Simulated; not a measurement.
# Ti2RuO6: further runs on a relaxed guess, part 3 of 3

This session takes a relaxed cell of Ti2RuO6 and sets out to compute bands, density of states and charges, tighten the relaxation and test it by its phonons.

DFT PBE, scalar-relativistic, plane waves, PAW.

## Step 6: Force constants and dispersion

Contents of input.yaml:

```yaml
crystal:
  lattice:
    - [4.8488322266, -2.8799637156, -0.0480272894]
    - [4.8488322266, 2.8799637156, -0.0480272894]
    - [-0.1310450933, 0.0, 6.3079451039]
  atoms:
    - { symbol: Ti, position: [0.4791257027, 0.9939142642, 0.6639373832] }
    - { symbol: Ti, position: [0.0060857358, 0.5208742973, 0.3360626168] }
    - { symbol: Ru, position: [0.5055930808, 0.4944069192, 0.0] }
    - { symbol: O, position: [0.8294721805, 0.4277964563, 0.1325115859] }
    - { symbol: O, position: [0.4009102844, 0.7483006309, 0.7895971726] }
    - { symbol: O, position: [0.7653134258, 0.8104033227, 0.4863031485] }
    - { symbol: O, position: [0.1895966773, 0.2346865742, 0.5136968515] }
    - { symbol: O, position: [0.5722035437, 0.1705278195, 0.8674884141] }
    - { symbol: O, position: [0.2516993691, 0.5990897156, 0.2104028274] }
basis:
  ecutwfc: 420
kpoints:
  mp_grid: { grid: [8, 8, 6] }
hamiltonian:
  xc: pbe
scf:
  occupations: { method: gaussian, width: 0.01 }
output:
  eigenvalues: true
phonons:
  method: dfpt
  eigenvectors: true
  qmesh: [2, 2, 1]
  temperatures: { t_max: 1000, t_step: 100 }
  qpath:
    path:
      - [[0.0, 0.0, 0.0], [-0.33826852, 0.33826852, 0.0]]
      - [[-0.66173148, -0.33826852, 0.0], [-0.5, -0.5, 0.0], [0.0, 0.0, 0.0], [-0.5, -0.5, 0.5], [-0.66589294, -0.33410706, 0.5]]
      - [[-0.33410706, 0.33410706, 0.5], [0.0, 0.0, 0.5], [0.0, 0.0, 0.0]]
      - [[-0.5, 0.0, 0.5], [0.0, 0.0, 0.0], [-0.5, 0.0, 0.0]]
    npoints: 8
```

On the command line:

```sh
> dft run input.yaml --threads 4 --pin off --max-ram 8192MiB --backend cpu --events-out ev --progress --plain --runs-dir out
```

Standard output:

```text
Warning: RAYON_NUM_THREADS=4 ignored (pool sized by the plan → 4); use --threads N
Engine: dft, aarch64-unknown-linux-gnu
Pseudopotentials: kind: paw
Pseudopotential: Ti, paw, valence charge 12, recommended cutoff 420 eV (normal), Ti.paw
Pseudopotential: Ru, paw, valence charge 16, recommended cutoff 420 eV (normal), Ru.paw
Pseudopotential: O, paw, valence charge 6, recommended cutoff 420 eV (normal), O.paw
Functional definition: PBE
  parameter kappa = 0.804
  parameter beta = 0.06672455060314922
  exchange = pbe_x(kappa = kappa, mu = beta*pi^2/3)
  correlation = pbe_c(beta = beta)
Crystal: 9 atoms, lattice volume = 176.138 Å³
Basis set: ecut = 420 eV, 3459 PW (Γ), exchange–correlation on 80×80×90 points (8 copies of the dense FFT grid, shifted against one another)
Bands: 47, of which v1, the nominal top of the filled ones, is band 38 counted from 1 (37 counted from 0)
Symmetry: 2 space group operations
k-points: 114 of 384 (time reversal used)
Non-local potential: Ti, projectors of the file, l = 0: 3, l = 1: 2, l = 2: 3, l = 3: 1
Non-local potential: Ru, projectors of the file, l = 0: 3, l = 1: 2, l = 2: 2, l = 3: 1
Non-local potential: O, projectors of the file, l = 0: 2, l = 1: 2, l = 2: 1
PAW form: soft (Blöchl's): semilocal exchange-correlation on the pseudo side does not see the compensation charge
PAW one-centre angular grid: Ti, 590 points (default); XC on 64 Gauss nodes
PAW one-centre angular grid: Ru, 590 points (default); XC on 64 Gauss nodes
PAW one-centre angular grid: O, 110 points (default); XC on 64 Gauss nodes
Initial density: superposition of atomic densities (neutral atoms: chi_scale 0, normalization atom), corrected by the library's trained network
Initial wavefunctions: pseudopotential atomic-orbital guess
Functional: x = pbe(κ = 0.804, μ = 0.2195149727645171), c = pbe(β = 0.06672455060314922)
SCF iter   1: F=—  HF=-14286.692930 eV  |F-HF|=—  |Δ(HF+E_count)|=         —  Δρ=1.34e-2  dr2=1.01e-1  ethr=1.77e-3  ⟨swp⟩=5.1  Hψ=19742  notcnv=0
preconditioner: auto → Resta (q_TF=auto, 2.372 Å⁻¹)  ε∞=5.4  [insulator: Δε(μ)=0.235 eV  Ē_g=9.610 eV  σ=0.010 eV  W_gap=1.00  n_scr=34 (ndim 8)  ℏωp=20.2 eV  f_vac=0.338  D(μ)=0.00/eV (n_scr^D=0)  ε∞_Penn≈5.4]
SCF iter   2: F=—  HF=-14286.682408 eV  |F-HF|=—  |Δ(HF+E_count)|=   1.05e-2  Δρ=7.17e-3  dr2=2.58e-2  ethr=1.33e-4  ⟨swp⟩=2.0  Hψ=6920  notcnv=0  defer=376
SCF iter   3: F=—  HF=-14286.681345 eV  |F-HF|=—  |Δ(HF+E_count)|=   1.06e-3  Δρ=3.10e-3  dr2=1.49e-2  ethr=3.39e-5  ⟨swp⟩=2.0  Hψ=8003  notcnv=0  defer=376
SCF iter   4: F=—  HF=-14286.680150 eV  |F-HF|=—  |Δ(HF+E_count)|=   1.20e-3  Δρ=7.91e-4  dr2=1.12e-3  ethr=1.96e-5  ⟨swp⟩=2.0  Hψ=7310  notcnv=0  defer=376
SCF iter   5: F=—  HF=-14286.680076 eV  |F-HF|=—  |Δ(HF+E_count)|=   7.40e-5  Δρ=3.48e-4  dr2=2.41e-4  ethr=1.48e-6  ⟨swp⟩=2.0  Hψ=9420  notcnv=0  defer=376
SCF iter   6: F=—  HF=-14286.680127 eV  |F-HF|=—  |Δ(HF+E_count)|=   5.16e-5  Δρ=2.21e-4  dr2=1.04e-4  ethr=3.18e-7  ⟨swp⟩=2.0  Hψ=7460  notcnv=0  defer=376
SCF iter   7: F=—  HF=-14286.680125 eV  |F-HF|=—  |Δ(HF+E_count)|=   2.44e-6  Δρ=6.68e-5  dr2=1.48e-5  ethr=1.37e-7  ⟨swp⟩=2.0  Hψ=7262  notcnv=0  defer=376
SCF iter   8: F=—  HF=-14286.680126 eV  |F-HF|=—  |Δ(HF+E_count)|=   1.40e-6  Δρ=2.22e-5  dr2=1.96e-6  ethr=1.95e-8  ⟨swp⟩=2.0  Hψ=6927  notcnv=0  defer=376
SCF iter   9: F=—  HF=-14286.680180 eV  |F-HF|=—  |Δ(HF+E_count)|=   5.33e-5  Δρ=1.23e-5  dr2=3.47e-7  ethr=2.58e-9  ⟨swp⟩=2.0  Hψ=7604  notcnv=0  defer=376
SCF iter  10: F=—  HF=-14286.680180 eV  |F-HF|=—  |Δ(HF+E_count)|=   1.39e-7  Δρ=1.27e-5  dr2=2.73e-7  ethr=4.57e-10  ⟨swp⟩=2.1  Hψ=7912  notcnv=0  defer=376
SCF iter  11: F=—  HF=-14286.680180 eV  |F-HF|=—  |Δ(HF+E_count)|=   8.28e-9  Δρ=3.41e-6  dr2=1.87e-8  ethr=3.60e-10  ⟨swp⟩=2.0  Hψ=7168  notcnv=0  defer=376
SCF iter  12: F=—  HF=-14286.680180 eV  |F-HF|=—  |Δ(HF+E_count)|=   1.14e-8  Δρ=1.19e-6  dr2=3.52e-9  ethr=2.46e-11  ⟨swp⟩=2.0  Hψ=7262  notcnv=0  defer=376
SCF iter  13: F=—  HF=-14286.680180 eV  |F-HF|=—  |Δ(HF+E_count)|=   1.62e-9  Δρ=6.94e-7  dr2=1.37e-9  ethr=4.63e-12  ⟨swp⟩=2.0  Hψ=7262  notcnv=0  defer=376
SCF iter  14: F=—  HF=-14286.680180 eV  |F-HF|=—  |Δ(HF+E_count)|=  1.26e-10  Δρ=3.04e-7  dr2=1.86e-10  ethr=1.80e-12  ⟨swp⟩=2.0  Hψ=6578  notcnv=0  defer=376
SCF iter  15: F=—  HF=-14286.680180 eV  |F-HF|=—  |Δ(HF+E_count)|=  3.27e-11  Δρ=1.26e-7  dr2=3.52e-11  ethr=1.00e-12  ⟨swp⟩=2.0  Hψ=5268  notcnv=0  defer=376
SCF iter  16: F=—  HF=-14286.680180 eV  |F-HF|=—  |Δ(HF+E_count)|=  3.46e-11  Δρ=8.77e-8  dr2=1.52e-11  ethr=1.00e-12  ⟨swp⟩=10.4  Hψ=24151  notcnv=0
SCF iter  17: F=-14286.680180 eV  HF=-14286.680180 eV  |F-HF|=3.64e-12  |Δ(HF+E_count)|=    0.00e0  Δρ=3.72e-8  dr2=2.65e-12  ethr=1.00e-12  ⟨swp⟩=5.0  Hψ=21091  notcnv=0
SCF 1 converged in 17 iterations: F = -14286.680180 eV  dr2 = 2.65e-12
NSCF: frozen V_eff on 114 k-points
NSCF: frozen V_eff on 196 k-points
DFPT response loops at q = (0, 0, 0) (fractional): preconditioner auto → none (the input reference at scf.mixing.eps_inf says where Resta's filter doesn't serve); β = 0.50; Broyden in place of MSR1
NSCF: frozen V_eff on 392 k-points
DFPT response loops at q = (0, -0.5, 0) (fractional): mixed as the last ones told, above
NSCF: frozen V_eff on 392 k-points
DFPT response loops at q = (-0.5, -0.5, 0) (fractional): mixed as the last ones told, above
```

It took 40 min on 4 threads of Arm Neoverse V2, shared host.

It was stopped at the time limit.

## Step 7: Zone-centre modes

Changes to input.yaml since step 6:

```diff
@@ -28,10 +28 @@
   eigenvectors: true
-  qmesh: [2, 2, 1]
-  temperatures: { t_max: 1000, t_step: 100 }
-  qpath:
-    path:
-      - [[0.0, 0.0, 0.0], [-0.33826852, 0.33826852, 0.0]]
-      - [[-0.66173148, -0.33826852, 0.0], [-0.5, -0.5, 0.0], [0.0, 0.0, 0.0], [-0.5, -0.5, 0.5], [-0.66589294, -0.33410706, 0.5]]
-      - [[-0.33410706, 0.33410706, 0.5], [0.0, 0.0, 0.5], [0.0, 0.0, 0.0]]
-      - [[-0.5, 0.0, 0.5], [0.0, 0.0, 0.0], [-0.5, 0.0, 0.0]]
-    npoints: 8
```

On the command line:

```sh
> dft run input.yaml --threads 4 --pin off --max-ram 8192MiB --backend cpu --events-out ev --progress --plain --runs-dir out
```

Standard output:

```text
Warning: RAYON_NUM_THREADS=4 ignored (pool sized by the plan → 4); use --threads N
[... 10 set-up lines as earlier in the session ...]
Crystal: 9 atoms, lattice volume = 176.138 Å³
Basis set: ecut = 420 eV, 3459 PW (Γ), exchange–correlation on 80×80×90 points (8 copies of the dense FFT grid, shifted against one another)
Bands: 47, of which v1, the nominal top of the filled ones, is band 38 counted from 1 (37 counted from 0)
[... 1 set-up line as earlier in the session ...]
k-points: 196 of 384 (irreducible under 1 space group operation, time reversal used)
[... 10 set-up lines as earlier in the session ...]
SCF iter   1: F=—  HF=-14286.692928 eV  |F-HF|=—  |Δ(HF+E_count)|=         —  Δρ=1.34e-2  dr2=1.01e-1  ethr=1.77e-3  ⟨swp⟩=5.0  Hψ=33945  notcnv=0
preconditioner: auto → Resta (q_TF=auto, 2.372 Å⁻¹)  ε∞=5.4  [insulator: Δε(μ)=0.235 eV  Ē_g=9.610 eV  σ=0.010 eV  W_gap=1.00  n_scr=34 (ndim 8)  ℏωp=20.2 eV  f_vac=0.338  D(μ)=0.00/eV (n_scr^D=0)  ε∞_Penn≈5.4]
SCF iter   2: F=—  HF=-14286.682405 eV  |F-HF|=—  |Δ(HF+E_count)|=   1.05e-2  Δρ=7.17e-3  dr2=2.58e-2  ethr=1.33e-4  ⟨swp⟩=2.0  Hψ=11918  notcnv=0  defer=626
SCF iter   3: F=—  HF=-14286.681343 eV  |F-HF|=—  |Δ(HF+E_count)|=   1.06e-3  Δρ=3.10e-3  dr2=1.49e-2  ethr=3.40e-5  ⟨swp⟩=2.0  Hψ=13861  notcnv=0  defer=626
SCF iter   4: F=—  HF=-14286.680151 eV  |F-HF|=—  |Δ(HF+E_count)|=   1.19e-3  Δρ=7.91e-4  dr2=1.12e-3  ethr=1.96e-5  ⟨swp⟩=2.0  Hψ=12582  notcnv=0  defer=626
SCF iter   5: F=—  HF=-14286.680075 eV  |F-HF|=—  |Δ(HF+E_count)|=   7.62e-5  Δρ=3.48e-4  dr2=2.42e-4  ethr=1.48e-6  ⟨swp⟩=2.0  Hψ=16228  notcnv=0  defer=626
SCF iter   6: F=—  HF=-14286.680123 eV  |F-HF|=—  |Δ(HF+E_count)|=   4.82e-5  Δρ=2.21e-4  dr2=1.04e-4  ethr=3.18e-7  ⟨swp⟩=2.0  Hψ=12812  notcnv=0  defer=626
SCF iter   7: F=—  HF=-14286.680125 eV  |F-HF|=—  |Δ(HF+E_count)|=   1.72e-6  Δρ=6.69e-5  dr2=1.48e-5  ethr=1.36e-7  ⟨swp⟩=2.0  Hψ=12506  notcnv=0  defer=626
SCF iter   8: F=—  HF=-14286.680128 eV  |F-HF|=—  |Δ(HF+E_count)|=   3.33e-6  Δρ=2.22e-5  dr2=1.96e-6  ethr=1.95e-8  ⟨swp⟩=2.0  Hψ=11795  notcnv=0  defer=626
SCF iter   9: F=—  HF=-14286.680180 eV  |F-HF|=—  |Δ(HF+E_count)|=   5.13e-5  Δρ=1.24e-5  dr2=3.53e-7  ethr=2.58e-9  ⟨swp⟩=2.0  Hψ=13143  notcnv=0  defer=626
SCF iter  10: F=—  HF=-14286.680180 eV  |F-HF|=—  |Δ(HF+E_count)|=   1.39e-7  Δρ=1.26e-5  dr2=2.72e-7  ethr=4.64e-10  ⟨swp⟩=2.1  Hψ=13644  notcnv=0  defer=626
SCF iter  11: F=—  HF=-14286.680180 eV  |F-HF|=—  |Δ(HF+E_count)|=   7.61e-9  Δρ=3.45e-6  dr2=1.92e-8  ethr=3.58e-10  ⟨swp⟩=2.0  Hψ=12326  notcnv=0  defer=626
SCF iter  12: F=—  HF=-14286.680180 eV  |F-HF|=—  |Δ(HF+E_count)|=   1.15e-8  Δρ=1.20e-6  dr2=3.55e-9  ethr=2.52e-11  ⟨swp⟩=2.0  Hψ=12506  notcnv=0  defer=626
SCF iter  13: F=—  HF=-14286.680180 eV  |F-HF|=—  |Δ(HF+E_count)|=   1.64e-9  Δρ=6.95e-7  dr2=1.37e-9  ethr=4.67e-12  ⟨swp⟩=2.0  Hψ=12506  notcnv=0  defer=626
SCF iter  14: F=—  HF=-14286.680180 eV  |F-HF|=—  |Δ(HF+E_count)|=  1.27e-10  Δρ=3.04e-7  dr2=1.87e-10  ethr=1.81e-12  ⟨swp⟩=2.0  Hψ=11330  notcnv=0  defer=626
SCF iter  15: F=—  HF=-14286.680180 eV  |F-HF|=—  |Δ(HF+E_count)|=  3.09e-11  Δρ=1.27e-7  dr2=3.56e-11  ethr=1.00e-12  ⟨swp⟩=2.0  Hψ=9092  notcnv=0  defer=626
SCF iter  16: F=—  HF=-14286.680180 eV  |F-HF|=—  |Δ(HF+E_count)|=  3.64e-11  Δρ=9.02e-8  dr2=1.59e-11  ethr=1.00e-12  ⟨swp⟩=10.4  Hψ=41471  notcnv=0
SCF iter  17: F=-14286.680180 eV  HF=-14286.680180 eV  |F-HF|=1.09e-11  |Δ(HF+E_count)|=    0.00e0  Δρ=3.71e-8  dr2=2.61e-12  ethr=1.00e-12  ⟨swp⟩=5.0  Hψ=36261  notcnv=0
SCF 1 converged in 17 iterations: F = -14286.680180 eV  dr2 = 2.61e-12
DFPT response loops at Γ: preconditioner auto → none (the input reference at scf.mixing.eps_inf says where Resta's filter doesn't serve); β = 0.50; Broyden in place of MSR1
Step cancelled. What follows is not a result of the run: it is the report of the last solve that finished, which converged after 17 SCF iterations.
Free energy (F): -14286.680180 eV
Harris-Foulkes:  -14286.680180 eV  (|F-HF|=1.09e-11)
Internal energy: -14286.680180 eV  (E = F + TS)
E sigma→0 (E₀):  -14286.680180 eV
Fermi energy:    4.031512 eV
--- Per-component energies (eV) ---
  E_band       = -1144.511286
  E_kinetic    = 2099.070425
  E_local      = -9315.419796  (includes V_loc(G=0)·N_el)
  E_nonlocal   = 642.133798
  E_hartree    = 3620.576099
  E_xc         = -822.314937
  E_vxc        = -1039.421117  (∫ρ·V_xc dr)
  E_paw        = -6500.947072  (= ΣΔE_a)
  E_vpaw       = -772.041199  (= ΣTr[D̂ρ^β])
  E_aug_tail   = 0.014408  (compensation charges beyond the density's cutoff)
  E_ewald      = -4009.793104
  E_smearing   = -0.000000  (= −TS)
  E_closure    = 0.000000  (closes the sum)
  Σ components = -14286.680180   (vs F -14286.680180, Δ=0.00e0)
--- Band table (eV; the first three rows and the last of 196) ---
  k-point 0: bands = ["-70.3983", "-53.6369", "-53.6316", "-40.5230", "-40.4444", "-40.3621", "-30.0910", "-30.0636", "-30.0191", "-30.0104", "-29.9747", "-29.9428", "-15.0312", "-14.7022", "-14.5876", "-14.5756", "-14.0505", "-13.7860", "-2.7677", "-2.6244", "-2.5171", "-2.0657", "-1.8368", "-1.6173", "-1.2038", "-1.1320", "-0.8682", "-0.3232", "-0.0553", "0.2247", "0.2632", "0.3144", "0.4159", "0.7432", "0.8029", "1.2637", "3.1749", "3.6956", "4.2238", "4.6506", "4.9614", "5.6841", "5.9164", "6.5301", "6.7050", "7.0455", "7.1986"]
  k-point 1: bands = ["-70.3983", "-53.6369", "-53.6316", "-40.5230", "-40.4444", "-40.3621", "-30.0910", "-30.0635", "-30.0191", "-30.0104", "-29.9748", "-29.9428", "-15.0187", "-14.7192", "-14.5883", "-14.5749", "-14.0461", "-13.7860", "-2.7675", "-2.6385", "-2.5140", "-2.0628", "-1.8372", "-1.5853", "-1.1999", "-1.1474", "-0.8140", "-0.3692", "-0.0846", "-0.0045", "0.1368", "0.3659", "0.6446", "0.7545", "0.9070", "1.3001", "3.2250", "3.6034", "4.2190", "4.5747", "4.8695", "5.6547", "5.9565", "6.5962", "6.8538", "7.1102", "7.1609"]
  k-point 2: bands = ["-70.3983", "-53.6369", "-53.6316", "-40.5230", "-40.4444", "-40.3621", "-30.0910", "-30.0633", "-30.0192", "-30.0103", "-29.9750", "-29.9427", "-14.9886", "-14.7578", "-14.5896", "-14.5736", "-14.0377", "-13.7860", "-2.7676", "-2.6630", "-2.5086", "-2.0637", "-1.8317", "-1.5098", "-1.1916", "-1.1765", "-0.6919", "-0.4397", "-0.3536", "-0.0626", "0.0609", "0.3338", "0.6624", "0.9758", "1.0916", "1.3729", "3.3281", "3.4385", "4.1738", "4.4335", "4.7010", "5.6050", "6.0281", "6.7406", "7.0017", "7.2173", "7.3760"]
  k-point 195: bands = ["-70.3983", "-53.6369", "-53.6316", "-40.5230", "-40.4444", "-40.3621", "-30.0911", "-30.0632", "-30.0194", "-30.0107", "-29.9748", "-29.9429", "-14.8348", "-14.7568", "-14.7436", "-14.5644", "-14.0371", "-13.7917", "-2.8056", "-2.5783", "-2.4843", "-2.0788", "-1.7074", "-1.3637", "-1.2399", "-0.8919", "-0.7596", "-0.6328", "-0.5201", "-0.3860", "0.0485", "0.2451", "0.4360", "0.6982", "0.9248", "1.2547", "3.5004", "3.9245", "4.9190", "4.9490", "5.3033", "5.6215", "5.7723", "6.4782", "6.7310", "7.0139", "7.1475"]
End of that report.
Error: SIGTERM received: cancelled by the caller after 14 completed zone-centre DFPT responses
```

Run time: 13 min. Hardware: 4 threads of Arm Neoverse V2, shared host.

The run hit its time limit, so its numbers aren't used.

## Step 8: Outcome

The summary covers parts 1 to 3.

```
     quantity                                   value
          gap           0.21 eV, indirect on the path
Bader charges  Ti +2.16, Ru +1.78, O -1.11 to -0.97 e
```

What this shows: It has a gap of 0.21 eV, with the valence top at M2 and the conduction bottom at A on the path. Of the projected weight, the top eV of the valence band is Ru 4d (53 %) and O 2p (32 %), and the lowest eV of the conduction band Ru 4d (47 %) and O 2p (25 %). Bader charges of up to 2.2 e point to polar bonding.
